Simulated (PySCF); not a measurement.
**SCS-MP2/def2-mTZVP run of GaH5O (SMILES [OH2+][GaH3-])**

Aim: the vertical singlet–triplet gap of GaH5O at SCS-MP2/def2-mTZVP, from 2 runs. 

Program for the calculation: PySCF 2.14.0.

5 further runs of the same task are left out: 5 that didn't finish.

## 1. The system as given

GaH5O: 7 atoms, total charge 0, spin state singlet. SMILES: `[OH2+][GaH3-]`. The coordinates come from a PBE0-D4/def2-TZVP relaxation.

Bond lengths: O1–Ga2 2.197 Å, O1–H3 0.963 Å, O1–H4 0.962 Å, Ga2–H5 1.570 Å, Ga2–H6 1.580 Å, Ga2–H7 1.581 Å. Angles: O1–Ga2–H5 99.8°, O1–Ga2–H6 93.8°, O1–Ga2–H7 94.4°, Ga2–O1–H3 108.3°, Ga2–O1–H4 109.4°, H5–Ga2–H6 119.5°, H5–Ga2–H7 119.2°, H6–Ga2–H7 118.0°, H3–O1–H4 106.7°.

## 2. The energy at SCS-MP2/def2-mTZVP

Input file run.py:

```python
from pyscf import gto, scf, mp

molecule = gto.M(
    atom='''
O   -0.245000  -1.218100  -0.170400
Ga   0.157500   0.941300  -0.135800
H   -0.952900  -1.404300   0.454600
H    0.531600  -1.693700   0.141100
H    0.082000   1.250600  -1.673300
H   -1.084700   1.265700   0.785600
H    1.572600   0.790500   0.552500
''',
    basis='def2-mtzvp',
    verbose=3,
    max_memory=1860,
)

myscf = scf.RHF(molecule)
myscf.kernel()

pt = mp.MP2(myscf).run()
e_tot = myscf.e_tot + 1.2 * pt.e_corr_os + pt.e_corr_ss / 3
print('Final energy', e_tot)
dip = myscf.dip_moment()
pop, q = myscf.mulliken_pop()
```

Run with:

```console
$ OMP_NUM_THREADS=1 python run.py
```

Output:

```text
converged SCF energy = -2001.02731229327
E(RMP2) = -2001.58715818428  E_corr = -0.559845891002963
E(SCS-RMP2) = -2001.5616237628  E_corr = -0.534311469522955
Final energy -2001.5616237627958
Dipole moment(X, Y, Z, Debye): -0.36143, -3.60728,  1.38754
 ** Mulliken pop  **
pop of  0 O 1s            0.79195
pop of  0 O 2s            1.18304
pop of  0 O 3s            0.54090
pop of  0 O 4s            1.01990
pop of  0 O 5s            0.32020
pop of  0 O 2px           0.53944
pop of  0 O 2py           0.66108
pop of  0 O 2pz           0.65781
pop of  0 O 3px           0.67717
pop of  0 O 3py           0.76200
pop of  0 O 3pz           0.75136
pop of  0 O 4px           0.24142
pop of  0 O 4py           0.39273
pop of  0 O 4pz           0.37034
pop of  0 O 3dxy          0.00622
pop of  0 O 3dyz          0.00348
pop of  0 O 3dz^2         0.00277
pop of  0 O 3dxz          0.01221
pop of  0 O 3dx2-y2       0.00164
pop of  0 O 4dxy          0.00595
pop of  0 O 4dyz          0.00580
pop of  0 O 4dz^2         0.00356
pop of  0 O 4dxz          0.00477
pop of  0 O 4dx2-y2       0.00269
pop of  1 Ga 1s           1.99969
pop of  1 Ga 2s           2.00097
pop of  1 Ga 3s           1.16578
pop of  1 Ga 4s           0.80341
pop of  1 Ga 5s           0.70891
pop of  1 Ga 6s           0.33380
pop of  1 Ga 2px          1.99409
pop of  1 Ga 2py          1.99387
pop of  1 Ga 2pz          1.99411
pop of  1 Ga 3px          1.49048
pop of  1 Ga 3py          1.47336
pop of  1 Ga 3pz          1.49168
pop of  1 Ga 4px          0.51034
pop of  1 Ga 4py          0.52321
pop of  1 Ga 4pz          0.50954
pop of  1 Ga 5px          0.46053
pop of  1 Ga 5py          0.09018
pop of  1 Ga 5pz          0.48625
pop of  1 Ga 6px          0.15500
pop of  1 Ga 6py          0.00831
pop of  1 Ga 6pz          0.17010
pop of  1 Ga 3dxy         1.77648
pop of  1 Ga 3dyz         1.77677
pop of  1 Ga 3dz^2        1.77665
pop of  1 Ga 3dxz         1.77663
pop of  1 Ga 3dx2-y2      1.77879
pop of  1 Ga 4dxy         0.21813
pop of  1 Ga 4dyz         0.21803
pop of  1 Ga 4dz^2        0.22261
pop of  1 Ga 4dxz         0.22228
pop of  1 Ga 4dx2-y2      0.22287
pop of  1 Ga 5dxy         0.00913
pop of  1 Ga 5dyz         0.01133
pop of  1 Ga 5dz^2        0.03631
pop of  1 Ga 5dxz         0.04568
pop of  1 Ga 5dx2-y2      0.02573
pop of  2 H 1s            0.24575
pop of  2 H 2s            0.21542
pop of  2 H 3s            0.02652
pop of  3 H 1s            0.24587
pop of  3 H 2s            0.21584
pop of  3 H 3s            0.02633
pop of  4 H 1s            0.22657
pop of  4 H 2s            0.57033
pop of  4 H 3s            0.37941
pop of  5 H 1s            0.22704
pop of  5 H 2s            0.57460
pop of  5 H 3s            0.40264
pop of  6 H 1s            0.22706
pop of  6 H 2s            0.57395
pop of  6 H 3s            0.40320
 ** Mulliken atomic charges  **
charge of    0O =     -0.95843
charge of    1Ga =      0.51896
charge of    2H =      0.51231
charge of    3H =      0.51196
charge of    4H =     -0.17631
charge of    5H =     -0.20428
charge of    6H =     -0.20421
```

Wall time 1.7 s (1 thread of Arm Neoverse V1, shared host); peak memory 0.18 GiB.

## 3. The triplet, same level

Input file input.py:

```python
from pyscf import gto, scf, mp

mol = gto.M(
    atom='''
O   -0.245000  -1.218100  -0.170400
Ga   0.157500   0.941300  -0.135800
H   -0.952900  -1.404300   0.454600
H    0.531600  -1.693700   0.141100
H    0.082000   1.250600  -1.673300
H   -1.084700   1.265700   0.785600
H    1.572600   0.790500   0.552500
''',
    verbose=3,
    basis='def2-mtzvp',
    spin=2,
    max_memory=1860,
    charge=0,
)

calc0 = scf.UHF(mol)
calc0.kernel()
if not calc0.converged:
    calc0 = calc0.newton().run(calc0.mo_coeff, calc0.mo_occ)

pt = mp.MP2(calc0).run()
etot = calc0.e_tot + 1.2 * pt.e_corr_os + pt.e_corr_ss / 3
print(f'total energy: {etot:.8f} hartree')
dip = calc0.dip_moment()
pop, q = calc0.mulliken_pop()
```

Run with:

```console
$ OMP_NUM_THREADS=1 python input.py
```

Output, shortened:

```text
WARN: HOMO 0.0250249196751966 >= LUMO -0.317414955360517

WARN: HOMO -0.136712872969845 >= LUMO -0.188923217652501

WARN: HOMO -0.136641755198433 >= LUMO -0.155219248185517

converged SCF energy = -2000.79472687273  <S^2> = 2.0110799  2S+1 = 3.0073775
E(UMP2) = -2001.35990070173  E_corr = -0.565173829001159
E(SCS-UMP2) = -2001.32966053909  E_corr = -0.53493366636748
total energy: -2001.32966054 hartree
Dipole moment(X, Y, Z, Debye):  1.72146, -4.11681,  2.07567
 ** Mulliken pop       alpha | beta **
pop of  0 O 1s        0.39676 | 0.39590
pop of  0 O 2s        0.59041 | 0.59161
pop of  0 O 3s        0.28714 | 0.26948
pop of  0 O 4s        0.51261 | 0.50959
pop of  0 O 5s        0.03334 | 0.16283
pop of  0 O 2px       0.26826 | 0.26620
pop of  0 O 2py       0.32624 | 0.32695
pop of  0 O 2pz       0.33137 | 0.32565
pop of  0 O 3px       0.33513 | 0.33679
pop of  0 O 3py       0.37316 | 0.37892
pop of  0 O 3pz       0.37565 | 0.37384
pop of  0 O 4px       0.12248 | 0.13005
pop of  0 O 4py       0.18539 | 0.19432
pop of  0 O 4pz       0.18535 | 0.18785
pop of  0 O 3dxy      0.00301 | 0.00301
pop of  0 O 3dyz      0.00172 | 0.00173
pop of  0 O 3dz^2     0.00141 | 0.00137
pop of  0 O 3dxz      0.00605 | 0.00606
pop of  0 O 3dx2-y2    0.00084 | 0.00082
pop of  0 O 4dxy      0.00133 | 0.00064
pop of  0 O 4dyz      0.00256 | 0.00157
pop of  0 O 4dz^2     0.00209 | 0.00191
pop of  0 O 4dxz      0.00252 | 0.00258
pop of  0 O 4dx2-y2    0.00007 | 0.00182
pop of  1 Ga 1s        0.99985 | 0.99985
pop of  1 Ga 2s        1.00048 | 1.00050
pop of  1 Ga 3s        0.58281 | 0.58359
[... 36 lines of this table left out ...]
pop of  3 H 1s        0.12341 | 0.12254
pop of  3 H 2s        0.12044 | 0.10561
pop of  3 H 3s        0.11137 | 0.01205
pop of  4 H 1s        0.11799 | 0.09270
pop of  4 H 2s        0.30242 | 0.23613
pop of  4 H 3s        0.14846 | 0.14354
pop of  5 H 1s        0.10989 | 0.10536
pop of  5 H 2s        0.27859 | 0.27087
pop of  5 H 3s        0.15923 | 0.17074
pop of  6 H 1s        0.18043 | 0.00887
pop of  6 H 2s        0.45987 | 0.02345
pop of  6 H 3s        0.10296 | 0.00380
In total            23.00000 | 21.00000
 ** Mulliken atomic charges   ( Nelec_alpha | Nelec_beta ) **
charge of  0O =     -0.81636  (     4.34489      4.47147 )
charge of  1Ga =     -0.15078  (    16.15684     14.99394 )
charge of  2H =      0.47786  (     0.28321      0.23893 )
charge of  3H =      0.40456  (     0.35523      0.24021 )
charge of  4H =     -0.04123  (     0.56887      0.47236 )
charge of  5H =     -0.09468  (     0.54771      0.54697 )
charge of  6H =      0.22062  (     0.74325      0.03612 )
```

Run time: 2.9 s. Hardware: 1 thread of Arm Neoverse V1, shared host; peak memory 0.21 GiB.

## 4. Results

Level: SCS-MP2/def2-mTZVP.

| quantity | value |
| --- | --- |
| singlet: total energy | -2001.56162 Eh |
| singlet: dipole moment (Hartree–Fock density) | 3.88 D |
| singlet: HOMO energy (Hartree–Fock orbitals) | -10.88 eV |
| singlet: LUMO energy (Hartree–Fock orbitals) | 2.16 eV |
| singlet: HOMO–LUMO gap (Hartree–Fock orbitals) | 13.04 eV |
| singlet: correlation energy | -534.3 mEh |
| triplet: total energy | -2001.32966 Eh |
| triplet: dipole moment (Hartree–Fock density) | 4.92 D |
| triplet: HOMO energy (Hartree–Fock orbitals) (highest over α and β) | -3.86 eV |
| triplet: LUMO energy (Hartree–Fock orbitals) (lowest over α and β) | -2.85 eV |
| triplet: correlation energy | -534.9 mEh |
| triplet: ⟨S²⟩ of the reference determinant | 2.011 |
| vertical energy of the triplet above the singlet | 6.312 eV |

At this shape the triplet lies 6.31 eV (146 kcal/mol) above the singlet. Mulliken charges (singlet) of the mean-field density run from -0.96 on O1 to +0.52 on Ga2; they depend strongly on the basis. Mulliken charges (triplet) of the mean-field density run from -0.82 on O1 to +0.48 on H3.
